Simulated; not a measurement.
# Zr3ZnN: from a guess to a relaxed structure, part 2 of 4

Aim: relax a trial structure of Zr3ZnN and see where it ends.

DFT PBE, scalar-relativistic, plane waves, PAW.

### Step 4. Coarse relaxation, continued

The end of the coarse run is made exact in the group found at a tolerance of 0.06 Å and reduced to its primitive cell.

The input, input.yaml:

```yaml
crystal:
  lattice:
    - [5.4479346541, 0.0, 0.0]
    - [-2.7239673271, 4.7180498086, 0.0]
    - [0.0, 0.0, 3.6533796303]
  atoms:
    - { symbol: Zr, position: [0.5, 0.0, 0.0] }
    - { symbol: Zr, position: [0.0, 0.5, 0.0] }
    - { symbol: Zr, position: [0.5, 0.5, 0.0] }
    - { symbol: Zn, position: [0.0, 0.0, 0.5] }
    - { symbol: "N", position: [0.0, 0.0, 0.0] }
basis:
  ecutwfc: 420
kpoints:
  mp_grid: { grid: [6, 6, 6] }
hamiltonian:
  xc: pbe
scf:
  occupations: { method: gaussian, width: 0.1 }
  lower_state_search: "off"
output:
  forces: true
  stress: true
  eigenvalues: true
relax:
  adjacent_minimum: "off"
  f_tol: 0.04
  max_steps: 70
  cell: { stress_tol: 0.4 }
```

Launch:

```bash
> dft run input.yaml --threads 1 --pin off --max-ram 2560MiB --backend cpu --events-out ev --progress --plain --runs-dir out
```

The program printed, shortened:

```text
[...]
relax step   4: F+E_penalty+E_count = -16252.15997571 eV  Δ(F+E_penalty+E_count) = -5.464e-4 eV  max|allowed force component| = 3.029e-29 eV/Å  Δτ_max = 0.0000 Å  P = +0.049 GPa  Ω = 94.514 Å³  stress off target by 2.65e-1 GPa  SCF on the basis re-selected at this cell (its energy is not [...]
SCF converged after 5 iterations
Free energy (F): -16252.159976 eV
[...]
E sigma→0 (E₀):  -16252.143741 eV
[...]
  cell:  # Å, volume = 94.5143 Å³
    - [5.459367297545205, 2.8927955152793028e-11, 0.0]
    - [-2.729683648797655, 4.7279507682496815, 0.0]
    - [0.0, 0.0, 3.6616973300701128]
  atoms:
    - { symbol: Zr, position: [0.5, -4.0389678347315804e-28, 0.0] }
    - { symbol: Zr, position: [0.0, 0.4999999999999999, 0.0] }
    - { symbol: Zr, position: [0.5, 0.5, 0.0] }
    - { symbol: Zn, position: [7.503384690519411e-37, 6.803411093285466e-36, 0.49999999999999983] }
    - { symbol: N, position: [3.271088695289711e-36, 5.952984706608785e-36, 0.0] }
```

Run time: 31 s. Hardware: 1 thread of Intel Xeon at 2.70GHz, shared host; peak memory 0.44 GiB.

### Step 5. Spin check on a coarse mesh

The input, input.yaml:

```yaml
crystal:
  lattice:
    - [5.4593672975, 0.0, 0.0]
    - [-2.7296836488, 4.7279507683, 0.0]
    - [0.0, 0.0, 3.6616973301]
  atoms:
    - { symbol: Zr, position: [0.5, 0.0, 0.0], spin: 1.0 }
    - { symbol: Zr, position: [0.0, 0.5, 0.0], spin: 1.0 }
    - { symbol: Zr, position: [0.5, 0.5, 0.0], spin: 1.0 }
    - { symbol: Zn, position: [0.0, 0.0, 0.5] }
    - { symbol: "N", position: [0.0, 0.0, 0.0] }
basis:
  ecutwfc: 420
kpoints:
  mp_grid: { grid: [6, 6, 6] }
hamiltonian:
  xc: pbe
scf:
  occupations: { method: gaussian, width: 0.1 }
  lower_state_search: "off"
output:
  forces: true
  stress: true
  eigenvalues: true
  populations: true
magnetization:
  spin_polarized: true
```

Launch:

```bash
> dft run input.yaml --threads 1 --pin off --max-ram 2560MiB --backend cpu --events-out ev --progress --plain --runs-dir out
```

The program printed, shortened:

```text
[...]
SCF converged after 17 iterations
Magnetization: 0.0001 μB (26.5000 up, 26.5000 down)
Absolute magnetization: 0.0001 μB (∫|ρ↑−ρ↓|, with the PAW one-centre terms)
Spin contamination: 0.0000 ħ² per cell (⟨S²⟩ above its minimum at these occupations)
[...]
        0.000000      -0.059586       0.000000
        0.000000       0.000000       0.264910
  P = ⅓ Tr σ = 0.0486 GPa (0.486 kbar)
--- Band table (eV; the first three rows and the last of 56) ---
[...]
--- Löwdin populations: 5 sites ---
  site symbol       q [e]    m [muB]
     0     Zr     11.9341     0.0000
     1     Zr     11.9341     0.0000
     2     Zr     11.9341     0.0000
     3     Zn     10.6096     0.0000
     4      N      6.1136     0.0000
  spilling = 0.008953 (of n_electrons = 53.000000)
```

Run time: 30 s. Hardware: 1 thread of Intel Xeon at 2.70GHz, shared host; peak memory 0.48 GiB.

Per atom:

| atom | Löwdin electrons |
| --- | --- |
| Zr1 | 11.93 |
| Zr2 | 11.93 |
| Zr3 | 11.93 |
| Zn4 | 10.61 |
| N5 | 6.11 |

The Löwdin counts miss 0.47 of the 53 electrons, which the atomic orbitals do not span, so they are no charges.

The same cell is solved with trial moments on Zr. The largest site moment that stays is 0.00 μB and the cell's total 0.00 μB. The workflow keeps spin only above 0.25 μB on a site, so the next run goes without spin.

[end of part 2 of 4]
